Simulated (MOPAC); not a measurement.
# C4H3F3 (SMILES F/C=C/C(F)=C\F): PM6-DH+

Aim: the adiabatic ionisation energy of C4H3F3 at PM6-DH+, from 2 runs. 

Program for the calculation: MOPAC 23.2.5.

1 further run of the same task is left out (set aside as unsound or not needed).

## Step 1: Starting point

C4H3F3: 10 atoms, total charge 0, spin state singlet. As SMILES, `F/C=C/C(F)=C\F`. All atoms were displaced at random from a relaxed shape. The run starts from this shape.

Bond lengths: F1–C2 1.322 Å, C2–C3 1.324 Å, C3–C4 1.426 Å, C4–F5 1.359 Å, C4–C6 1.339 Å, C6–F7 1.338 Å, C2–H8 1.070 Å, C3–H9 1.071 Å, C6–H10 1.064 Å. Some angles: F1–C2–C3 120.4°, C2–C3–C4 122.8°, C3–C4–F5 116.0°, C3–C4–C6 128.0°, F5–C4–C6 116.0°, C4–C6–F7 119.6°, F1–C2–H8 113.5°, C3–C2–H8 126.1°, C2–C3–H9 120.4°, C4–C3–H9 116.8°.

## Step 2: A geometry optimisation at PM6-DH+

c4h3f3.mop reads:

```
PM6-DH+ PRECISE GNORM=0.02 GRADIENTS DISP CYCLES=300 AUX(PRECISION=9) THREADS=1
C4H3F3 charge 0

F     -2.245960     1.748680     0.729759
C     -1.630072     0.745892     0.127767
C     -0.337032     0.539918     0.321764
C      0.376281    -0.526397    -0.300765
F     -0.348350    -1.325391    -1.127679
C      1.674774    -0.831683    -0.179756
F      2.454693    -0.095463     0.619494
H     -2.271257     0.171377    -0.506893
H      0.224518     1.186599     0.965626
H      2.161003    -1.639606    -0.673428
```

On the command line:

```bash
mopac c4h3f3.mop
```

c4h3f3.out:

```text
MOPAC v23.2.5
PM6-DH+ CALCULATION RESULTS
[...]
 *  GNORM      - EXIT WHEN GRADIENT NORM DROPS BELOW 0.020
[...]
           Empirical Formula: C4 H3 F3  =    10 atoms
      MOLECULAR POINT GROUP   :   Cs
[...]
 CYCLE:     1 TIME:   0.004 TIME LEFT:  2.00D  GRAD.:    64.482 HEAT: -109.9832
[...]
 CYCLE:    32 TIME:   0.004 TIME LEFT:  2.00D  GRAD.:     0.014 HEAT: -112.2051
[...]
     SCF FIELD WAS ACHIEVED
[...]
                              SUM =       -112.20507 KCAL/MOL = FINAL HEAT OF FORMATION
          TOTAL ENERGY            =      -1942.73929 EV
          ELECTRONIC ENERGY       =      -5578.93343 EV
          CORE-CORE REPULSION     =       3636.19414 EV
          COSMO AREA              =        127.99 SQUARE ANGSTROMS
          COSMO VOLUME            =        113.81 CUBIC ANGSTROMS
          GRADIENT NORM           =          0.01414          =       0.00447 PER ATOM
          IONIZATION POTENTIAL    =          9.967531 EV
          HOMO LUMO ENERGIES (EV) =         -9.968 -0.627
          NO. OF FILLED LEVELS    =         20
          MOLECULAR WEIGHT        =        108.0629         POINT GROUP:  Cs
[...]
                             CARTESIAN COORDINATES
   1    F       -2.250990744     1.775166463     0.748674103
   2    C       -1.671210780     0.750241706     0.119097495
   3    C       -0.363956828     0.541524664     0.313283758
   4    C        0.390378948    -0.536204764    -0.309495428
   5    F       -0.316570267    -1.331820816    -1.127977201
   6    C        1.690893400    -0.846369751    -0.181422299
   7    F        2.466710123    -0.106661984     0.613294351
   8    H       -2.383014607     0.204371945    -0.492848230
   9    H        0.222916768     1.195413189     0.974597802
  10    H        2.236703212    -1.655876400    -0.655262680
           Empirical Formula: C4 H3 F3  =    10 atoms
[...]
              NET ATOMIC CHARGES AND DIPOLE CONTRIBUTIONS
  ATOM NO.   TYPE          CHARGE      No. of ELECS.   s-Pop       p-Pop
    1          F          -0.149832        7.1498     1.96906     5.18077
    2          C           0.102310        3.8977     1.14323     2.75446
    3          C          -0.295041        4.2950     1.10390     3.19114
    4          C           0.149888        3.8501     1.10396     2.74616
    5          F          -0.148124        7.1481     1.97018     5.17794
    6          C          -0.088140        4.0881     1.14149     2.94665
    7          F          -0.120057        7.1201     1.96915     5.15090
    8          H           0.163487        0.8365     0.83651
    9          H           0.202060        0.7979     0.79794
   10          H           0.183450        0.8165     0.81655
 DIPOLE           X         Y         Z       TOTAL
 POINT-CHG.    -0.002    -0.833    -0.640     1.051
 HYBRID        -0.106     0.210     0.132     0.269
 SUM           -0.107    -0.624    -0.508     0.811
[...]
 * JOB ENDED NORMALLY *
[...]
```

Wall time 0.12 s (1 thread of Arm Neoverse V1, shared host).

Steps, from the record of the run:

| step | energy from the first frame kept (eV) | largest force (eV/Å) |
| --- | --- | --- |
| 0 | 0.0000 | 1.6685 |
| 2 | -0.0584 | 0.7286 |
| 4 | -0.0780 | 0.5281 |
| 6 | -0.0876 | 0.3549 |
| 8 | -0.0921 | 0.0977 |
| 10 | -0.0927 | 0.2222 |
| 12 | -0.0942 | 0.1553 |
| 14 | -0.0954 | 0.0526 |
| 16 | -0.0961 | 0.0212 |
| 18 | -0.0962 | 0.0147 |
| 20 | -0.0963 | 0.0127 |
| 22 | -0.0963 | 0.0071 |
| 24 | -0.0963 | 0.0072 |
| 26 | -0.0963 | 0.0039 |
| 28 | -0.0964 | 0.0010 |
| 30 | -0.0964 | 0.0004 |
| 31 | -0.0964 | 0.0003 |

After the run. Bond lengths: F1–C2 1.335 Å, C2–C3 1.338 Å, C3–C4 1.455 Å, C4–F5 1.343 Å, C4–C6 1.343 Å, C6–F7 1.334 Å, C2–H8 1.086 Å, C3–H9 1.100 Å, C6–H10 1.085 Å. Some angles: F1–C2–C3 118.4°, C2–C3–C4 124.0°, C3–C4–F5 115.3°, C3–C4–C6 129.2°, F5–C4–C6 115.5°, C4–C6–F7 119.5°, F1–C2–H8 111.5°, C3–C2–H8 130.1°, C2–C3–H9 121.1°, C4–C3–H9 114.9°.

## Step 3: The doublet cation: a geometry optimisation at PM6-DH+

calc.mop reads:

```
PM6-DH+ DISP CHARGE=1 CYCLES=300 DOUBLET UHF GNORM=0.05 AUX(PRECISION=6) T=10M THREADS=1
C4H3F3

F -2.250991 1 1.775166 1 0.748674 1
C -1.671211 1 0.750242 1 0.119097 1
C -0.363957 1 0.541525 1 0.313284 1
C 0.390379 1 -0.536205 1 -0.309495 1
F -0.316570 1 -1.331821 1 -1.127977 1
C 1.690893 1 -0.846370 1 -0.181422 1
F 2.466710 1 -0.106662 1 0.613294 1
H -2.383015 1 0.204372 1 -0.492848 1
H 0.222917 1 1.195413 1 0.974598 1
H 2.236703 1 -1.655876 1 -0.655263 1
```

On the command line:

```bash
mopac calc.mop
```

calc.out:

```text
MOPAC v23.2.5
PM6-DH+ CALCULATION RESULTS
[...]
 *  GNORM      - EXIT WHEN GRADIENT NORM DROPS BELOW 0.050
[...]
           Empirical Formula: C4 H3 F3  =    10 atoms
      MOLECULAR POINT GROUP   :   Cs
[...]
 CYCLE:     1 TIME:   0.008 TIME LEFT: 10.00M  GRAD.:   203.867 HEAT:  107.1692
[...]
 CYCLE:    34 TIME:   0.000 TIME LEFT: 10.00M  GRAD.:     0.050 HEAT:  99.90172
[...]
     SCF FIELD WAS ACHIEVED
[...]
                              SUM =         99.90172 KCAL/MOL = FINAL HEAT OF FORMATION
          TOTAL ENERGY            =      -1933.54146 EV
          ELECTRONIC ENERGY       =      -5567.58947 EV
          CORE-CORE REPULSION     =       3634.04801 EV
          COSMO AREA              =        128.40 SQUARE ANGSTROMS
          COSMO VOLUME            =        114.33 CUBIC ANGSTROMS
          GRADIENT NORM           =          0.04962          =       0.01569 PER ATOM
          IONIZATION POTENTIAL    =         15.771741 EV
          ALPHA SOMO LUMO (EV)    =        -15.772 -7.313
          BETA  SOMO LUMO (EV)    =        -17.350 -8.431
          NO. OF ALPHA ELECTRONS  =         20
          NO. OF BETA  ELECTRONS  =         19
          MOLECULAR WEIGHT        =        108.0629         POINT GROUP:  Cs
[...]
                             CARTESIAN COORDINATES
   1    F       -2.231357405     1.773606357     0.752462354
   2    C       -1.704882756     0.765188411     0.117181282
   3    C       -0.352551819     0.517635855     0.303149207
   4    C        0.350838955    -0.523747596    -0.308866643
   5    F       -0.307607488    -1.334174042    -1.123908868
   6    C        1.727589862    -0.843434199    -0.170568565
   7    F        2.464021753    -0.104935402     0.610276491
   8    H       -2.424647775     0.213452489    -0.511903493
   9    H        0.218292758     1.191667374     0.986433695
  10    H        2.257159347    -1.673987287    -0.667088838
           Empirical Formula: C4 H3 F3  =    10 atoms
[...]
              NET ATOMIC CHARGES AND DIPOLE CONTRIBUTIONS
  ATOM NO.   TYPE          CHARGE      No. of ELECS.   s-Pop       p-Pop
    1          F          -0.034965        7.0350     1.96804     5.06693
    2          C           0.371347        3.6287     1.19028     2.43837
    3          C          -0.369129        4.3691     1.12066     3.24847
    4          C           0.278587        3.7214     1.13486     2.58655
    5          F          -0.052882        7.0529     1.97099     5.08189
    6          C           0.127871        3.8721     1.20051     2.67162
    7          F          -0.015400        7.0154     1.96803     5.04737
    8          H           0.201770        0.7982     0.79823
    9          H           0.258755        0.7412     0.74125
   10          H           0.234045        0.7660     0.76595
 DIPOLE           X         Y         Z       TOTAL
 POINT-CHG.    -0.106    -1.142    -0.914     1.467
 HYBRID        -0.105     0.247     0.162     0.313
 SUM           -0.211    -0.896    -0.752     1.189
[...]
 * JOB ENDED NORMALLY *
[...]
```

Run time: 0.12 s. Hardware: 1 thread of Arm Neoverse V1, shared host.

Step by step:

| step | energy from the first frame kept (eV) | largest force (eV/Å) |
| --- | --- | --- |
| 0 | 0.0000 | 5.3636 |
| 2 | -0.3013 | 0.9931 |
| 4 | -0.3109 | 0.3476 |
| 6 | -0.3124 | 0.2553 |
| 8 | -0.3132 | 0.1881 |
| 10 | -0.3141 | 0.0686 |
| 12 | -0.3144 | 0.0391 |
| 14 | -0.3149 | 0.0493 |
| 16 | -0.3150 | 0.0167 |
| 18 | -0.3151 | 0.0182 |
| 20 | -0.3151 | 0.0081 |
| 22 | -0.3151 | 0.0117 |
| 24 | -0.3151 | 0.0053 |
| 26 | -0.3151 | 0.0031 |
| 28 | -0.3151 | 0.0027 |
| 30 | -0.3151 | 0.0016 |
| 32 | -0.3151 | 0.0022 |
| 33 | -0.3151 | 0.0011 |

After the run. Bond lengths: F1–C2 1.303 Å, C2–C3 1.387 Å, C3–C4 1.398 Å, C4–F5 1.325 Å, C4–C6 1.420 Å, C6–F7 1.303 Å, C2–H8 1.104 Å, C3–H9 1.117 Å, C6–H10 1.103 Å. Some angles: F1–C2–C3 117.8°, C2–C3–C4 124.4°, C3–C4–F5 118.4°, C3–C4–C6 127.8°, F5–C4–C6 113.8°, C4–C6–F7 118.6°, F1–C2–H8 113.7°, C3–C2–H8 128.5°, C2–C3–H9 118.2°, C4–C3–H9 117.4°.

## Step 4: What came out

At PM6-DH+:

| quantity | value |
| --- | --- |
| run 1, PM6-DH+: total energy at the end | -71.39435 Eh |
| run 1, PM6-DH+: dipole moment | 0.81 D |
| run 1, PM6-DH+: HOMO energy | -9.97 eV |
| run 1, PM6-DH+: LUMO energy | -0.63 eV |
| run 1, PM6-DH+: HOMO–LUMO gap | 9.34 eV |
| run 1, PM6-DH+: dispersion energy | -2.30 kJ/mol |
| run 1, PM6-DH+: heat of formation | -112.2 kcal/mol |
| doublet cation: total energy at the end | -71.05634 Eh |
| doublet cation: HOMO energy (over α and β) | -15.77 eV |
| doublet cation: LUMO energy (over α and β) | -8.43 eV |
| doublet cation: dispersion energy | -2.30 kJ/mol |
| doublet cation: heat of formation | 99.9 kcal/mol |
| doublet cation: ⟨S²⟩ | 0.804 |
| adiabatic ionisation energy (to the doublet cation, no zero-point term) | 9.198 eV |

The adiabatic ionisation energy (to the doublet cation, no zero-point term) is 9.20 eV (212 kcal/mol). The optimisation (run 1, PM6-DH+) took 31 steps and changed the energy by -0.096 eV. The optimisation (doublet cation) took 33 steps and changed the energy by -0.315 eV.
